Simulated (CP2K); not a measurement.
# C2H5FOSi2 (SMILES FC1=CO[SiH2][SiH2]1): PM6

What is the energy difference between two shapes of C2H5FOSi2 at PM6? 

Program for the calculation: CP2K 2026.2.

2 further runs of the same task are left out: 2 set aside as unsound or not needed.

## Step 1: The molecule

C2H5FOSi2: 11 atoms, total charge 0, spin state singlet. SMILES: `FC1=CO[SiH2][SiH2]1`. The shape comes from a force field and isn't a relaxed structure.

Bond lengths: F1–C2 1.396 Å, C2–C3 1.325 Å, C3–O4 1.330 Å, O4–Si5 1.750 Å, C2–Si6 1.853 Å, Si5–Si6 2.303 Å, C3–H7 1.142 Å, Si5–H8 1.507 Å, Si5–H9 1.504 Å, Si6–H10 1.495 Å, Si6–H11 1.464 Å. Some angles: F1–C2–C3 119.9°, F1–C2–Si6 122.6°, C3–C2–Si6 117.5°, C2–C3–O4 128.2°, C3–O4–Si5 111.2°, O4–Si5–Si6 97.2°, C2–Si6–Si5 85.7°, C2–C3–H7 123.0°, O4–C3–H7 108.7°, O4–Si5–H8 107.9°.

## Step 2: Energy and forces at PM6

Contents of molecule.xyz:

```xyz
11

F      2.028600    -1.199700    -1.331400
C      1.050900    -0.572400    -0.557000
C      1.300800    -0.275400     0.709700
O      0.505800     0.334300     1.584700
Si    -1.067500     0.660700     0.890200
Si    -0.623400    -0.139600    -1.223300
H      2.308500    -0.476400     1.208300
H     -1.283800     2.151600     0.912800
H     -2.139800    -0.071900     1.648900
H     -1.417600    -1.360600    -1.561500
H     -0.597100     0.892500    -2.260700
```

Contents of job.inp:

```
&GLOBAL
  PROJECT_NAME job
  RUN_TYPE ENERGY_FORCE
  PRINT_LEVEL MEDIUM
&END GLOBAL

&FORCE_EVAL
  METHOD QS
  &DFT
    &QS
      METHOD PM6
      EPS_DEFAULT 1.0E-10
      &SE
        &COULOMB
          CUTOFF [angstrom] 50
          RC_RANGE [angstrom] 0
        &END COULOMB
        &EXCHANGE
          CUTOFF [angstrom] 50
          RC_RANGE [angstrom] 0
        &END EXCHANGE
      &END SE
    &END QS
    &POISSON
      PERIODIC NONE
      POISSON_SOLVER ANALYTIC
    &END POISSON
    &SCF
      SCF_GUESS ATOMIC
      EPS_SCF 1.0E-07
      MAX_SCF 40
      &OT
        MINIMIZER CG
        PRECONDITIONER FULL_ALL
      &END OT
      &OUTER_SCF
        EPS_SCF 1.0E-07
        MAX_SCF 8
      &END OUTER_SCF
    &END SCF
    &PRINT
      &MOMENTS
        PERIODIC F
        REFERENCE COM
        MAX_MOMENT 1
      &END MOMENTS
      &MO_CUBES
        NLUMO 5
        NHOMO -1
        WRITE_CUBE F
      &END MO_CUBES
      &HIRSHFELD OFF
      &END HIRSHFELD
    &END PRINT
  &END DFT
  &SUBSYS
    &CELL
      ABC 14.4 13.5 13.9
      PERIODIC NONE
    &END CELL
    &TOPOLOGY
      COORD_FILE_NAME molecule.xyz
      COORD_FILE_FORMAT XYZ
      &CENTER_COORDINATES
      &END CENTER_COORDINATES
    &END TOPOLOGY
  &END SUBSYS
  &PRINT
    &FORCES ON
    &END FORCES
  &END PRINT
&END FORCE_EVAL
```

On the command line:

```
$ OMP_NUM_THREADS=1 cp2k.psmp -i job.inp > job.out 2>&1
```

The log of the run:

```text
CP2K| version string:                                       CP2K version 2026.2
[...]
 GLOBAL| Method name                                                        CP2K
[...]
 GLOBAL| Run type                                                   ENERGY_FORCE
[...]
                             - Atoms:                                         11
[...]
                             - Spherical basis functions:                     39
[...]
 Number of electrons:                                                         34
[...]
     1 OT CG       0.15E+00    0.0     0.25348696       -38.1798041805 -3.82E+01
[...]
    10 OT CG       0.43E+00    0.0     0.00000005       -44.8584187701 -5.81E-12
  *** SCF run converged in    10 steps ***
  Core-core repulsion energy [eV]:                           2514.02230398896290
  Core Hamiltonian energy [eV]:                             -1984.00098574715685
  Two-electron integral energy [eV]:                        -3501.36194118688400
  Electronic energy [eV]:                                   -3734.68195634059839
  Total energy [eV]:                                        -1220.65965235163571
  Atomic reference energy [eV]:                              1217.69939138920381
  Heat of formation [kcal/mol]:                               -68.26524492770956
[...]
 SE_DIPOLE| Moment [Debye]          1.65373620      -0.53561501       0.05917850
 SE_DIPOLE| Derivative [a.u.]       0.00000000       0.00000000       0.00000000
 *** WARNING in qs_scf_post_se.F:140 :: Printing of MO cube files not ***
 *** implemented for Semi-Empirical method.                           ***
 ENERGY| Total FORCE_EVAL ( QS ) energy [hartree]            -44.858418770111371
 FORCES| Atomic forces [hartree/bohr]
 FORCES|   Atom     x               y               z               |f|
 FORCES|      1 -2.56206362E-02  1.90485966E-02  2.87363504E-02   4.29539739E-02
 FORCES|      2  1.39796165E-02 -2.39680014E-02 -5.80634881E-02   6.43526489E-02
 FORCES|      3  7.30402329E-02 -1.48428223E-02  2.78022169E-02   7.95496590E-02
 FORCES|      4 -1.37192451E-02  7.72207180E-03  1.41564858E-02   2.11720138E-02
 FORCES|      5 -2.53265890E-02  6.47804254E-03 -2.23465951E-02   3.43914446E-02
 FORCES|      6 -1.53407713E-02  1.51697201E-03  2.46660466E-02   2.90870130E-02
 FORCES|      7 -1.48677957E-02  2.06053210E-03 -4.86811979E-03   1.57795986E-02
 FORCES|      8  4.38620983E-04 -8.44244191E-03  4.56037621E-03   9.60542789E-03
 FORCES|      9  6.86578823E-03  5.66284941E-03 -7.42185832E-04   8.93071952E-03
 FORCES|     10  1.27966602E-03  2.73135131E-03 -5.08494864E-03   5.91223543E-03
 FORCES|     11 -7.28887212E-04  2.03284992E-03 -8.81613843E-03   9.07678645E-03
 FORCES| Sum     2.77555756E-17  2.56739074E-16  1.70696790E-15
 FORCES| Total atomic force                                       1.72639067E-15
[...]
```

It took 1.4 s on 1 thread of Intel Xeon 6975P-C (Granite Rapids), shared host; peak memory 0.18 GiB.

## Step 3: The distorted shape, same level

Contents of molecule.xyz:

```xyz
11

F      2.025284    -1.184277    -1.359885
C      1.069318    -0.555181    -0.580727
C      1.273036    -0.289087     0.721600
O      0.475269     0.333971     1.576644
Si    -1.062363     0.681427     0.894471
Si    -0.636056    -0.151032    -1.182661
H      2.320444    -0.488008     1.227040
H     -1.301034     2.170208     0.913759
H     -2.130908    -0.085634     1.643834
H     -1.388028    -1.351665    -1.565458
H     -0.598873     0.871166    -2.267696
```

Contents of calc.inp:

```
&GLOBAL
  PROJECT calc
  RUN_TYPE ENERGY_FORCE
  PRINT_LEVEL MEDIUM
&END GLOBAL

&FORCE_EVAL
  METHOD Quickstep
  &DFT
    CHARGE 0
    MULTIPLICITY 1
    &QS
      METHOD PM6
      EPS_DEFAULT 1.0E-10
      &SE
        &COULOMB
          CUTOFF [angstrom] 50
          RC_RANGE [angstrom] 0
        &END COULOMB
        &EXCHANGE
          CUTOFF [angstrom] 50
          RC_RANGE [angstrom] 0
        &END EXCHANGE
      &END SE
    &END QS
    &POISSON
      PERIODIC NONE
      POISSON_SOLVER ANALYTIC
    &END POISSON
    &SCF
      SCF_GUESS ATOMIC
      EPS_SCF 1.0E-07
      MAX_SCF 40
      &OT ON
        MINIMIZER CG
        PRECONDITIONER FULL_ALL
      &END OT
      &OUTER_SCF
        EPS_SCF 1.0E-07
        MAX_SCF 8
      &END OUTER_SCF
    &END SCF
    &PRINT
      &MOMENTS
        PERIODIC F
        REFERENCE COM
        MAX_MOMENT 1
      &END MOMENTS
      &MO_CUBES
        NLUMO 5
        NHOMO -1
        WRITE_CUBE F
      &END MO_CUBES
      &HIRSHFELD OFF
      &END HIRSHFELD
    &END PRINT
  &END DFT
  &SUBSYS
    &CELL
      ABC [angstrom] 14.5 13.5 13.9
      PERIODIC NONE
    &END CELL
    &TOPOLOGY
      COORD_FILE_NAME molecule.xyz
      COORD_FILE_FORMAT XYZ
      &CENTER_COORDINATES
      &END CENTER_COORDINATES
    &END TOPOLOGY
  &END SUBSYS
  &PRINT
    &FORCES ON
    &END FORCES
  &END PRINT
&END FORCE_EVAL
```

On the command line:

```
$ OMP_NUM_THREADS=1 cp2k.psmp -i calc.inp -o calc.out
```

The log of the run (excerpt; [...] marks lines left out):

```text
CP2K| version string:                                       CP2K version 2026.2
[...]
 GLOBAL| Method name                                                        CP2K
[...]
 GLOBAL| Run type                                                   ENERGY_FORCE
[...]
                             - Atoms:                                         11
[...]
                             - Spherical basis functions:                     39
[...]
 Number of electrons:                                                         34
[...]
     1 OT CG       0.15E+00    0.0     0.25391689       -38.1715122024 -3.82E+01
[...]
    10 OT CG       0.40E+00    0.0     0.00000005       -44.8559111730 -4.29E-12
  *** SCF run converged in    10 steps ***
  Core-core repulsion energy [eV]:                           2512.95128777247282
  Core Hamiltonian energy [eV]:                             -1983.09658069599914
  Two-electron integral energy [eV]:                        -3500.89224848373715
  Electronic energy [eV]:                                   -3733.54270493786726
  Total energy [eV]:                                        -1220.59141716539489
  Atomic reference energy [eV]:                              1217.69939138920381
  Heat of formation [kcal/mol]:                               -66.69170402691289
[...]
 SE_DIPOLE| Moment [Debye]          1.51707208      -0.52710346      -0.31042225
 SE_DIPOLE| Derivative [a.u.]       0.00000000       0.00000000       0.00000000
 *** WARNING in qs_scf_post_se.F:140 :: Printing of MO cube files not ***
 *** implemented for Semi-Empirical method.                           ***
 ENERGY| Total FORCE_EVAL ( QS ) energy [hartree]            -44.855911173048014
[...]
```

Wall time 1.4 s (1 thread of Intel Xeon 6975P-C (Granite Rapids), shared host); peak memory 0.18 GiB.

## Step 4: Outcome

At PM6:

```
                                                  quantity           value
                                 first shape: total energy    -44.85842 Eh
                                first shape: dipole moment          1.74 D
    first shape: heat of formation at this unrelaxed shape  -68.3 kcal/mol
                     first shape: largest force on an atom      4.091 eV/Å
                             distorted shape: total energy    -44.85591 Eh
                            distorted shape: dipole moment          1.64 D
distorted shape: heat of formation at this unrelaxed shape  -66.7 kcal/mol
                 distorted shape: largest force on an atom      4.854 eV/Å
                    energy change with the atoms displaced        0.068 eV
```

**Reading.** With the atoms displaced the energy rises by 0.07 eV (1.6 kcal/mol). The first shape isn't relaxed at this level, so the change isn't measured from a minimum. The largest force (first shape) is 4.09 eV/Å: the shape isn't a stationary point for this species at this level.
